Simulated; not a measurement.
# TaAgS2: what a guessed cell relaxes into, part 3 of 3

Where does this trial cell of TaAgS2 go when cell and atoms are let free?

DFT PBE, scalar-relativistic, plane waves, PAW. The steps go on from the part before.

### Step 5. Final relaxation

The end of the coarse run is made exact in the group found at a tolerance of 0.06 Å and reduced to its primitive cell.

The input, input.yaml:

```yaml
crystal:
  lattice:
    - [3.3477756566, 0.0, 0.0]
    - [0.0, 3.3477756566, 0.0]
    - [0.0, 0.0, 7.4427294423]
  atoms:
    - { symbol: Ta, position: [0.0, 0.0, 0.0] }
    - { symbol: Ag, position: [0.5, 0.5, 0.5] }
    - { symbol: S, position: [0.5, 0.0, 0.7719240387] }
    - { symbol: S, position: [0.0, 0.5, 0.2280759613] }
basis:
  ecutwfc: 420
kpoints:
  mp_grid: { grid: [14, 14, 6] }
hamiltonian:
  xc: pbe
scf:
  occupations: { method: gaussian, width: 0.1 }
output:
  forces: true
  stress: true
  eigenvalues: true
  write_density: true
  write_potential: true
  elf: true
  volumetric_format: npy
relax:
  adjacent_minimum: "off"
  f_tol: 0.01
  max_steps: 80
  cell: { stress_tol: 0.05 }
```

On the command line:

```console
> dft run input.yaml --threads 1 --pin off --max-ram 2048MiB --backend cpu --events-out ev --progress --plain --runs-dir out
```

The program printed:

```text
Warning: RAYON_NUM_THREADS=1 ignored (pool sized by the plan → 1); use --threads N
Engine: dft, aarch64-unknown-linux-gnu
Pseudopotentials: kind: paw
Pseudopotential: Ta, paw, valence charge 13, recommended cutoff 420 eV (normal), Ta.paw
Pseudopotential: Ag, paw, valence charge 19, recommended cutoff 420 eV (normal), Ag.paw
Pseudopotential: S, paw, valence charge 6, recommended cutoff 420 eV (normal), S.paw
Functional definition: PBE
  parameter kappa = 0.804
  parameter beta = 0.06672455060314922
  exchange = pbe_x(kappa = kappa, mu = beta*pi^2/3)
  correlation = pbe_c(beta = beta)
Crystal: 4 atoms, lattice volume = 83.415 Å³
Basis set: ecut = 420 eV, 1657 PW (Γ), exchange–correlation on 48×48×100 points (8 copies of the dense FFT grid, shifted against one another)
Bands: 27, of which v1, the nominal top of the filled ones, is band 22 counted from 1 (21 counted from 0)
Symmetry: 8 space group operations
Space group: P-4m2 (ITA 115), of the structure as read, at distance tolerance 4.4e-5 Å
k-points: 144 of 1176 (time reversal used)
Non-local potential: Ta, projectors of the file, l = 0: 3, l = 1: 2, l = 2: 2, l = 3: 1
Non-local potential: Ag, projectors of the file, l = 0: 3, l = 1: 2, l = 2: 2, l = 3: 1
Non-local potential: S, projectors of the file, l = 0: 2, l = 1: 2, l = 2: 2
PAW form: soft (Blöchl's): semilocal exchange-correlation on the pseudo side does not see the compensation charge
PAW one-centre angular grid: Ta, 590 points (default); XC on 64 Gauss nodes
PAW one-centre angular grid: Ag, 590 points (default); XC on 64 Gauss nodes
PAW one-centre angular grid: S, 110 points (default); XC on 64 Gauss nodes
Initial density: superposition of atomic densities (neutral atoms: chi_scale 0, normalization atom), corrected by the library's trained network
Initial wavefunctions: pseudopotential atomic-orbital guess
Functional: x = pbe(κ = 0.804, μ = 0.2195149727645171), c = pbe(β = 0.06672455060314922)
SCF iter   1: F=—  HF=-19327.946723 eV  |F-HF|=—  |Δ(HF+E_count)|=         —  Δρ=4.84e-3  dr2=1.72e-2  ethr=1.77e-3  ⟨swp⟩=5.3  Hψ=16006  notcnv=0
preconditioner: auto → Kerker (q_TF=auto, 2.452 Å⁻¹)  [metal: Δε(μ)=0.006 eV  Ē_g=7.577 eV  σ=0.100 eV  W_gap=0.03  n_scr=16 (ndim 8)  ℏωp=21.5 eV  f_vac=0.008  D(μ)=2.96/eV (n_scr^D=26)]
SCF iter   2: F=—  HF=-19327.946078 eV  |F-HF|=—  |Δ(HF+E_count)|=   6.45e-4  Δρ=2.85e-3  dr2=7.78e-3  ethr=3.92e-5  ⟨swp⟩=2.1  Hψ=5810  notcnv=0
SCF iter   3: F=—  HF=-19327.945672 eV  |F-HF|=—  |Δ(HF+E_count)|=   4.06e-4  Δρ=7.17e-4  dr2=1.78e-3  ethr=1.77e-5  ⟨swp⟩=2.1  Hψ=5871  notcnv=0
SCF iter   4: F=—  HF=-19327.945541 eV  |F-HF|=—  |Δ(HF+E_count)|=   1.31e-4  Δρ=4.28e-4  dr2=4.17e-4  ethr=4.05e-6  ⟨swp⟩=2.4  Hψ=5928  notcnv=0
SCF iter   5: F=—  HF=-19327.945521 eV  |F-HF|=—  |Δ(HF+E_count)|=   2.00e-5  Δρ=2.39e-4  dr2=8.79e-5  ethr=9.48e-7  ⟨swp⟩=2.0  Hψ=6223  notcnv=0
SCF iter   6: F=—  HF=-19327.945670 eV  |F-HF|=—  |Δ(HF+E_count)|=   1.48e-4  Δρ=7.59e-5  dr2=4.30e-6  ethr=2.00e-7  ⟨swp⟩=2.0  Hψ=5182  notcnv=0
SCF iter   7: F=—  HF=-19327.945673 eV  |F-HF|=—  |Δ(HF+E_count)|=   2.75e-6  Δρ=1.99e-5  dr2=8.34e-7  ethr=9.77e-9  ⟨swp⟩=2.0  Hψ=5569  notcnv=0
SCF iter   8: F=-19327.945673 eV  HF=-19327.945673 eV  |F-HF|=3.08e-8  |Δ(HF+E_count)|=   3.70e-7  Δρ=7.21e-6  dr2=5.19e-8  ethr=2.27e-10  ⟨swp⟩=8.2  Hψ=26176  notcnv=0
SCF 1 converged in 8 iterations: F = -19327.945673 eV  dr2 = 5.19e-8
relax step   1: F+E_penalty+E_count = -19327.94567293 eV  Δ(F+E_penalty+E_count) = +0.000e0 eV  max|allowed force component| = 1.234e-3 eV/Å  Δτ_max = 0.0000 Å  P = +0.077 GPa  Ω = 83.415 Å³  (8 SCF iters, dr2 threshold 1.00e-7 eV, accepted)
Crystal: 4 atoms, lattice volume = 83.668 Å³
Initial density: handed on by an earlier stage of this run
Initial wavefunctions: those handed on with the density
iter 1 solved again at ethr=1.09e-6 eV; its pass at ethr=3.10e-3 eV (dr2=4.79e-4 eV) is discarded
SCF iter   1: F=—  HF=-19327.945755 eV  |F-HF|=—  |Δ(HF+E_count)|=         —  Δρ=3.81e-4  dr2=4.82e-4  ethr=1.09e-6  ⟨swp⟩=2.0  Hψ=18165  notcnv=0
preconditioner: auto → Kerker (q_TF=auto, 2.451 Å⁻¹)  [metal: Δε(μ)=0.003 eV  Ē_g=7.576 eV  σ=0.100 eV  W_gap=0.02  n_scr=16 (ndim 8)  ℏωp=21.5 eV  f_vac=0.004  D(μ)=2.97/eV (n_scr^D=24)]
SCF iter   2: F=—  HF=-19327.945709 eV  |F-HF|=—  |Δ(HF+E_count)|=   4.60e-5  Δρ=1.56e-4  dr2=6.74e-5  ethr=1.09e-6  ⟨swp⟩=1.2  Hψ=3914  notcnv=0
SCF iter   3: F=—  HF=-19327.945852 eV  |F-HF|=—  |Δ(HF+E_count)|=   1.43e-4  Δρ=7.44e-5  dr2=2.01e-5  ethr=1.53e-7  ⟨swp⟩=2.1  Hψ=6268  notcnv=0
SCF iter   4: F=—  HF=-19327.945851 eV  |F-HF|=—  |Δ(HF+E_count)|=   1.41e-6  Δρ=2.97e-5  dr2=1.03e-6  ethr=4.57e-8  ⟨swp⟩=2.2  Hψ=4825  notcnv=0
SCF iter   5: F=—  HF=-19327.945851 eV  |F-HF|=—  |Δ(HF+E_count)|=   3.20e-8  Δρ=1.17e-5  dr2=1.63e-7  ethr=2.33e-9  ⟨swp⟩=2.3  Hψ=6046  notcnv=0
SCF iter   6: F=-19327.945851 eV  HF=-19327.945851 eV  |F-HF|=2.60e-8  |Δ(HF+E_count)|=   4.68e-8  Δρ=5.80e-6  dr2=4.66e-8  ethr=1.12e-10  ⟨swp⟩=8.0  Hψ=23358  notcnv=0
SCF 2 converged in 6 iterations: F = -19327.945851 eV  dr2 = 4.66e-8
relax step   2: F+E_penalty+E_count = -19327.94585057 eV  Δ(F+E_penalty+E_count) = -1.776e-4 eV  max|allowed force component| = 1.093e-2 eV/Å  Δτ_max = 0.0006 Å  P = -0.068 GPa  Ω = 83.668 Å³  energy of the carried Pulay correction = -4.845e-5 eV  (6 SCF iters, dr2 threshold 4.91e-8 eV, accepted)
Crystal: 4 atoms, lattice volume = 83.724 Å³
iter 1 solved again at ethr=3.65e-8 eV; its pass at ethr=3.10e-3 eV (dr2=1.60e-5 eV) is discarded
SCF iter   1: F=—  HF=-19327.945749 eV  |F-HF|=—  |Δ(HF+E_count)|=         —  Δρ=1.25e-4  dr2=1.22e-5  ethr=3.65e-8  ⟨swp⟩=3.1  Hψ=19790  notcnv=0
preconditioner: auto → Kerker (q_TF=auto, 2.451 Å⁻¹)  [metal: Δε(μ)=0.008 eV  Ē_g=7.572 eV  σ=0.100 eV  W_gap=0.04  n_scr=16 (ndim 8)  ℏωp=21.5 eV  f_vac=0.004  D(μ)=2.94/eV (n_scr^D=16)]
SCF iter   2: F=—  HF=-19327.945902 eV  |F-HF|=—  |Δ(HF+E_count)|=   1.53e-4  Δρ=6.84e-5  dr2=3.32e-6  ethr=2.78e-8  ⟨swp⟩=1.0  Hψ=3910  notcnv=0
SCF iter   3: F=—  HF=-19327.945902 eV  |F-HF|=—  |Δ(HF+E_count)|=   7.25e-9  Δρ=2.18e-5  dr2=6.26e-7  ethr=7.55e-9  ⟨swp⟩=2.9  Hψ=6490  notcnv=0
SCF iter   4: F=—  HF=-19327.945902 eV  |F-HF|=—  |Δ(HF+E_count)|=  7.49e-10  Δρ=7.54e-6  dr2=7.21e-8  ethr=1.42e-9  ⟨swp⟩=2.1  Hψ=5333  notcnv=0
SCF iter   5: F=-19327.945902 eV  HF=-19327.945902 eV  |F-HF|=1.27e-9  |Δ(HF+E_count)|=   2.44e-8  Δρ=2.41e-6  dr2=7.76e-9  ethr=1.42e-10  ⟨swp⟩=8.0  Hψ=22082  notcnv=0
SCF 3 converged in 5 iterations: F = -19327.945902 eV  dr2 = 7.76e-9
relax step   3: F+E_penalty+E_count = -19327.94590185 eV  Δ(F+E_penalty+E_count) = -5.128e-5 eV  max|allowed force component| = 4.437e-3 eV/Å  Δτ_max = 0.0005 Å  P = -0.044 GPa  Ω = 83.724 Å³  energy of the carried Pulay correction = -5.755e-5 eV  (5 SCF iters, dr2 threshold 6.26e-8 eV, accepted)
Crystal: 4 atoms, lattice volume = 83.710 Å³
Basis set: ecut = 420 eV, 1649 PW (Γ), exchange–correlation on 48×48×100 points (8 copies of the dense FFT grid, shifted against one another)
iter 1 solved again at ethr=2.49e-8 eV; its pass at ethr=3.10e-3 eV (dr2=1.09e-5 eV) is discarded
SCF iter   1: F=—  HF=-19327.945762 eV  |F-HF|=—  |Δ(HF+E_count)|=         —  Δρ=6.49e-5  dr2=1.10e-5  ethr=2.49e-8  ⟨swp⟩=2.1  Hψ=17880  notcnv=0
preconditioner: auto → Kerker (q_TF=auto, 2.451 Å⁻¹)  [metal: Δε(μ)=0.006 eV  Ē_g=7.573 eV  σ=0.100 eV  W_gap=0.03  n_scr=16 (ndim 8)  ℏωp=21.5 eV  f_vac=0.004  D(μ)=2.92/eV (n_scr^D=16)]
SCF iter   2: F=—  HF=-19327.945915 eV  |F-HF|=—  |Δ(HF+E_count)|=   1.53e-4  Δρ=2.97e-5  dr2=1.92e-6  ethr=2.49e-8  ⟨swp⟩=1.3  Hψ=3937  notcnv=0
SCF iter   3: F=—  HF=-19327.945915 eV  |F-HF|=—  |Δ(HF+E_count)|=   2.85e-7  Δρ=1.24e-5  dr2=5.05e-7  ethr=4.37e-9  ⟨swp⟩=2.3  Hψ=5520  notcnv=0
SCF iter   4: F=—  HF=-19327.945915 eV  |F-HF|=—  |Δ(HF+E_count)|=   5.19e-8  Δρ=5.04e-6  dr2=5.03e-8  ethr=1.15e-9  ⟨swp⟩=2.4  Hψ=5014  notcnv=0
SCF iter   5: F=-19327.945915 eV  HF=-19327.945915 eV  |F-HF|=1.05e-9  |Δ(HF+E_count)|=   2.53e-9  Δρ=2.26e-6  dr2=8.92e-9  ethr=3.38e-11  ⟨swp⟩=8.0  Hψ=21905  notcnv=0
SCF 4 converged in 5 iterations: F = -19327.945915 eV  dr2 = 8.92e-9
relax step   4: F+E_penalty+E_count = -19327.94591504 eV  Δ(F+E_penalty+E_count) = -1.319e-5 eV  max|allowed force component| = 7.396e-4 eV/Å  Δτ_max = 0.0001 Å  P = -0.002 GPa  Ω = 83.710 Å³  energy of the carried Pulay correction = -5.377e-5 eV  (5 SCF iters, dr2 threshold 1.49e-8 eV, accepted)
Initial wavefunctions: pseudopotential atomic-orbital guess (no wavefunctions were taken with the density)
iter 1 solved again at ethr=3.62e-7 eV; its pass at ethr=3.10e-3 eV (dr2=1.59e-4 eV) is discarded
SCF iter   1: F=—  HF=-19327.945762 eV  |F-HF|=—  |Δ(HF+E_count)|=         —  Δρ=7.35e-5  dr2=1.14e-7  ethr=3.62e-7  ⟨swp⟩=3.0  Hψ=25512  notcnv=0
eigensolver tolerance schedule: the retry pair's looser diagonalisation over-reported the residual by 1391.21 of it (diagonalisation noise at 0.19 of the residual, at the tolerance the schedule requests for it); recorded, not acted on — ethr = c·dr2/N_el stays at c = 1.0e-1
preconditioner: auto → Kerker (q_TF=auto, 2.451 Å⁻¹)  [metal: Δε(μ)=0.006 eV  Ē_g=7.574 eV  σ=0.100 eV  W_gap=0.03  n_scr=16 (ndim 8)  ℏωp=21.5 eV  f_vac=0.004  D(μ)=2.92/eV (n_scr^D=16)]
SCF iter   2: F=—  HF=-19327.945956 eV  |F-HF|=—  |Δ(HF+E_count)|=   1.94e-4  Δρ=3.73e-5  dr2=3.38e-8  ethr=2.60e-10  ⟨swp⟩=2.3  Hψ=6677  notcnv=0
SCF iter   3: F=—  HF=-19327.945970 eV  |F-HF|=—  |Δ(HF+E_count)|=   1.44e-5  Δρ=2.64e-6  dr2=3.15e-9  ethr=7.69e-11  ⟨swp⟩=2.0  Hψ=5428  notcnv=0
SCF iter   4: F=—  HF=-19327.945970 eV  |F-HF|=—  |Δ(HF+E_count)|=   5.08e-8  Δρ=7.45e-7  dr2=1.27e-9  ethr=7.17e-12  ⟨swp⟩=2.3  Hψ=6709  notcnv=0
SCF iter   5: F=—  HF=-19327.945970 eV  |F-HF|=—  |Δ(HF+E_count)|=   1.79e-9  Δρ=3.57e-7  dr2=2.89e-10  ethr=2.88e-12  ⟨swp⟩=2.0  Hψ=5472  notcnv=0
SCF iter   6: F=—  HF=-19327.945970 eV  |F-HF|=—  |Δ(HF+E_count)|=  7.28e-12  Δρ=2.59e-7  dr2=4.53e-11  ethr=1.00e-12  ⟨swp⟩=2.4  Hψ=5366  notcnv=0
SCF iter   7: F=-19327.945970 eV  HF=-19327.945970 eV  |F-HF|=1.09e-11  |Δ(HF+E_count)|=  3.64e-12  Δρ=1.16e-7  dr2=1.27e-11  ethr=1.00e-12  ⟨swp⟩=6.0  Hψ=16657  notcnv=0
SCF 5 converged in 7 iterations: F = -19327.945970 eV  dr2 = 1.27e-11
relax step   5: F+E_penalty+E_count = -19327.94597007 eV  Δ(F+E_penalty+E_count) = -5.503e-5 eV  max|allowed force component| = 6.983e-4 eV/Å  Δτ_max = 0.0000 Å  P = -0.002 GPa  Ω = 83.710 Å³  stress off target by 3.45e-3 GPa  SCF on the basis re-selected at this cell (its energy is not comparable with the rows above)  (7 SCF iters)
basis re-selected at this cell: Δ(F+E_penalty+E_count) = -5.503e-5 eV, ΔP = +0.000 GPa vs the last step (what re-selecting the basis moved, of the pressure what is left beyond the Pulay correction that the steps carried, after the strain that the cell walked since its last selection, with what the two solves' SCF thresholds leave and, on support functions, any second-order correction that the steps lacked; it is no measure of the basis error at this ecutwfc). This SCF's stress stands 3.45e-3 GPa from its target on what of the cell is left free (relax.cell.stress_tol is 5.00e-2 GPa) and its largest allowed force component is 6.98e-4 eV/Å (relax.f_tol is 1.00e-2 eV/Å): within both
SCF converged after 7 iterations
Free energy (F): -19327.945970 eV
Harris-Foulkes:  -19327.945970 eV  (|F-HF|=1.09e-11)
Internal energy: -19327.931351 eV  (E = F + TS)
E sigma→0 (E₀):  -19327.938661 eV
Entropy (-TS):   -0.014619 eV (-3.655 meV/atom)
Fermi energy:    10.634432 eV
--- Per-component energies (eV) ---
  E_band       = -543.269581
  E_kinetic    = 1107.051636
  E_local      = -4328.396326  (includes V_loc(G=0)·N_el)
  E_nonlocal   = 153.018257
  E_hartree    = 1836.478774
  E_xc         = -595.754324
  E_vxc        = -611.407400  (∫ρ·V_xc dr)
  E_paw        = -13500.653727  (= ΣΔE_a)
  E_vpaw       = -536.493730  (= ΣTr[D̂ρ^β])
  E_aug_tail   = 0.000452  (compensation charges beyond the density's cutoff)
  E_ewald      = -3999.676094
  E_smearing   = -0.014619  (= −TS)
  E_closure    = 0.000000  (closes the sum)
  Σ components = -19327.945970   (vs F -19327.945970, Δ=0.00e0)
--- Forces (eV/Å), atoms counted from 1 ---
  atom   1  Ta     0.00000000    -0.00000000     0.00000000
  atom   2  Ag    -0.00000000     0.00000000     0.00000000
  atom   3  S      0.00000000    -0.00000000    -0.00069830
  atom   4  S      0.00000000    -0.00000000     0.00069830
  max |Σ_I F_I| component: 1.65e-16 eV/Å
--- Stress (GPa, compression-positive) ---
       -0.001211       0.000000      -0.000000
        0.000000      -0.001211       0.000000
       -0.000000       0.000000      -0.003450
  P = ⅓ Tr σ = -0.0020 GPa (-0.020 kbar)
--- Band table (eV; the first three rows and the last of 144) ---
  k-point 0: bands = ["-81.2186", "-57.8440", "-44.7461", "-44.6981", "-44.6981", "-24.3752", "-24.3322", "-24.3322", "-3.8460", "-3.0021", "3.7573", "5.0563", "5.9438", "5.9451", "5.9451", "6.4202", "6.8194", "7.4738", "7.4738", "8.7991", "9.1792", "9.1792", "10.7213", "12.2453", "12.6978", "14.7065", "14.7065"]
  k-point 1: bands = ["-81.2186", "-57.8440", "-44.7461", "-44.6981", "-44.6981", "-24.3753", "-24.3322", "-24.3322", "-3.8186", "-3.0407", "3.8471", "4.9962", "5.9477", "5.9704", "5.9704", "6.3487", "6.8195", "7.3827", "7.3827", "8.9334", "9.2850", "9.2850", "10.5886", "12.3869", "12.6976", "14.5789", "14.5789"]
  k-point 2: bands = ["-81.2186", "-57.8440", "-44.7461", "-44.6981", "-44.6981", "-24.3752", "-24.3322", "-24.3322", "-3.7544", "-3.1269", "4.0786", "4.8187", "5.9577", "6.0277", "6.0277", "6.2200", "6.8195", "7.2130", "7.2130", "9.2609", "9.4819", "9.4819", "10.2623", "12.6972", "12.7545", "14.1905", "14.3367"]
  k-point 143: bands = ["-81.2176", "-57.8320", "-44.7440", "-44.7099", "-44.7099", "-24.5007", "-24.5007", "-24.3221", "-2.2833", "-2.2833", "4.9528", "5.0801", "5.1818", "5.1818", "5.1988", "5.4111", "7.0781", "7.3430", "7.9533", "7.9533", "8.0553", "10.5815", "10.8147", "10.8147", "13.6262", "14.3425", "14.8803"]
--- Relaxed structure (4 steps of the walk, 4 accepted, 1 SCFs on fresh bases) ---
  F+E_penalty+E_count = -19327.94597007 eV   max|allowed force component| = 6.983e-4 eV/Å   (the final SCF, on the basis selected at the relaxed cell)
  cell:  # Å, volume = 83.7097 Å³
    - [3.359351605054566, 7.378224435129142e-35, -4.426934661077485e-33]
    - [7.378224435129142e-35, 3.359351605054566, 0.0]
    - [-9.841901107137576e-33, 0.0, 7.417626781858954]
  atoms:
    - { symbol: Ta, position: [1.1110219401246628e-33, -4.118280407020391e-84, 3.6418164226269975e-21] }
    - { symbol: Ag, position: [0.49999999999999994, 0.49999999999999994, 0.5] }
    - { symbol: S, position: [0.49999999999999994, -1.3363823550460978e-51, 0.7720718167020643] }
    - { symbol: S, position: [1.0534932959758132e-33, 0.49999999999999994, 0.22792818329793588] }
```

Run time: 2.5 min. Hardware: 1 thread of Arm Neoverse V2, shared host; peak memory 0.6 GiB.

Step by step:

| step | E - E(step 1) (eV/cell) | largest force component (eV/Å) | pressure (GPa) | volume (Å³) |
| --- | --- | --- | --- | --- |
| 1 | 0.0000 | 0.0012 | 0.08 | 83.42 |
| 2 | -0.0002 | 0.0109 | -0.07 | 83.67 |
| 3 | -0.0002 | 0.0044 | -0.04 | 83.72 |
| 4 | -0.0002 | 0.0007 | 0.00 | 83.71 |
| 5 | -0.0003 | 0.0007 | 0.00 | 83.71 |

Step 1 is the start. Step 5 repeats the geometry before it on a plane-wave basis chosen anew for that cell, so its energy need not be comparable with the rows above.

|  | before | after | change |
| --- | --- | --- | --- |
| a (Å) | 3.348 | 3.359 | +0.3 % |
| b (Å) | 3.348 | 3.359 | +0.3 % |
| c (Å) | 7.443 | 7.418 | -0.3 % |
| volume (Å³/atom) | 20.85 | 20.93 | +0.4 % |
| shortest distance (Å) | 2.384 | 2.383 | 0.0 % |
| space group (0.01 Å) | P-4m2 | P-4m2 | same |

Forces and stress were held to the start's 8 operations: a distortion of lower symmetry was not tested.

Density in a lattice plane of the grid's cell (edges 3.36 and 7.42 Å, at 0.000 of the third edge), which holds Ta and S.

Ten even steps from ' ' (0.02 e/Å³) to '@' (4.52 e/Å³):
```
@@%%==..      ..==%%
==--..............--
    ..::::::::::..  
    ..::::  ::::..  
    ..::..  ..::..  
      ..::::::..    
        ......      
                    
                    
                    
                    
                    
                    
                    
                    
                    
                    
==--..          ..--
@@@@==          ==@@
**@@**..      ..**@@
```
Columns run along the first of these edges and rows up along the second, over one cell in 10 and 20 even steps from the bottom left corner. Atoms in the plane (fractional): Ta at (0.00, 0.00), S at (0.50, 0.77).

ELF in the same plane.

Ten even steps from '0' (0.00) to '9' (0.86):
```
5762454267
7535888535
2269878962
2599505995
1499404994
0379888973
0148999841
0014565410
0001121100
0001111100
0000010000
0000000000
0000000000
0000000000
1110000011
2111000111
2111111111
7631232136
5873353378
0483353384
```
Columns run along the first of these edges and rows up along the second, over one cell in 10 and 20 even steps from the bottom left corner. Atoms in the plane (fractional): Ta at (0.00, 0.00), S at (0.50, 0.77).

Both are smooth fields of the valence electrons: close to the nuclei they are not physical.

Maxima of ELF outside the ion cores: 0.88 on the S–Ta line, 0.8 Å from S; 0.87 in the shell around S, 0.8 Å from S; 0.86 beside S, off the lines to its neighbours, 0.9 Å from S.

### Step 6. Changing settings: dispersion d3bjatm

The input, input.yaml:

```yaml
crystal:
  lattice:
    - [3.3593516051, 0.0, 0.0]
    - [0.0, 3.3593516051, 0.0]
    - [0.0, 0.0, 7.4176267819]
  atoms:
    - { symbol: Ta, position: [0.0, 0.0, 0.0] }
    - { symbol: Ag, position: [0.5, 0.5, 0.5] }
    - { symbol: S, position: [0.5, 0.0, 0.7720718167] }
    - { symbol: S, position: [0.0, 0.5, 0.2279281833] }
basis:
  ecutwfc: 420
kpoints:
  mp_grid: { grid: [14, 14, 6] }
hamiltonian:
  xc: pbe
  dispersion: d3bjatm
scf:
  occupations: { method: gaussian, width: 0.1 }
output:
  forces: true
  eigenvalues: true
  stress: true
```

On the command line:

```console
> dft run input.yaml --threads 1 --pin off --max-ram 2048MiB --backend cpu --events-out ev --progress --plain --runs-dir out
```

The program printed, shortened:

```text
Warning: RAYON_NUM_THREADS=1 ignored (pool sized by the plan → 1); use --threads N
[...]
Pseudopotentials: kind: paw
Pseudopotential: Ta, paw, valence charge 13, recommended cutoff 420 eV (normal), Ta.paw
Pseudopotential: Ag, paw, valence charge 19, recommended cutoff 420 eV (normal), Ag.paw
Pseudopotential: S, paw, valence charge 6, recommended cutoff 420 eV (normal), S.paw
Functional definition: PBE
[...]
Crystal: 4 atoms, lattice volume = 83.710 Å³
[...]
  atom   1  Ta     0.00000000     0.00000000     0.00000000
  atom   2  Ag    -0.00000000     0.00000000     0.00000000
  atom   3  S     -0.00000000     0.00000000     0.00477017
  atom   4  S      0.00000000     0.00000000    -0.00477017
[...]
--- Stress (GPa, compression-positive) ---
       -2.798350       0.000000       0.000000
        0.000000      -2.798350       0.000000
       -0.000000       0.000000      -2.754080
  P = ⅓ Tr σ = -2.7836 GPa (-27.836 kbar)
--- Band table (eV; the first three rows and the last of 144) ---
[... band rows left out ...]
[...]
```

Run time: 26 s. Hardware: 1 thread of Arm Neoverse V2, shared host; peak memory 0.57 GiB.

```csv
run,ending,energy change,pressure (GPa),gap (eV),force (eV/Å),cycles,time
step 5,converged,0,0.0,0.00,0.00,-,2.5 min
variant,converged,-374.4 meV/atom (offset of the dispersion model),-2.8,0.00,0.00,8,26 s
```

Changing the dispersion term moves the energy by -374.4 meV/atom, and the pressure goes from 0.0 to -2.8 GPa. The dispersion term adds attraction between atoms and pulls the pressure down.

### Step 7. Results

The summary covers parts 1 to 3. Changes of volume or cell count from the first structure of part 1.

| quantity | value |
| --- | --- |
| symmetry at the end (tolerance 0.05 Å) | space group P-4m2 (No. 115) |
| conventional cell | a = 3.359 Å, b = 3.359 Å, c = 7.418 Å, α = 90.00°, β = 90.00°, γ = 90.00° |
| volume | 20.93 Å³/atom |
| energy over the elements | -0.25 eV/atom |
| gap on the mesh | none (metal) |

The space group P-4m2 (No. 115) is kept, and the volume per atom shrinks by 25.0 % from the first guess. It lies below the elements, which doesn't yet make it stable: competing phases were not computed in this session. No finished test with a distortion of lower symmetry is shown, so the end may be a saddle point. Spin-orbit coupling is left out for Ta.
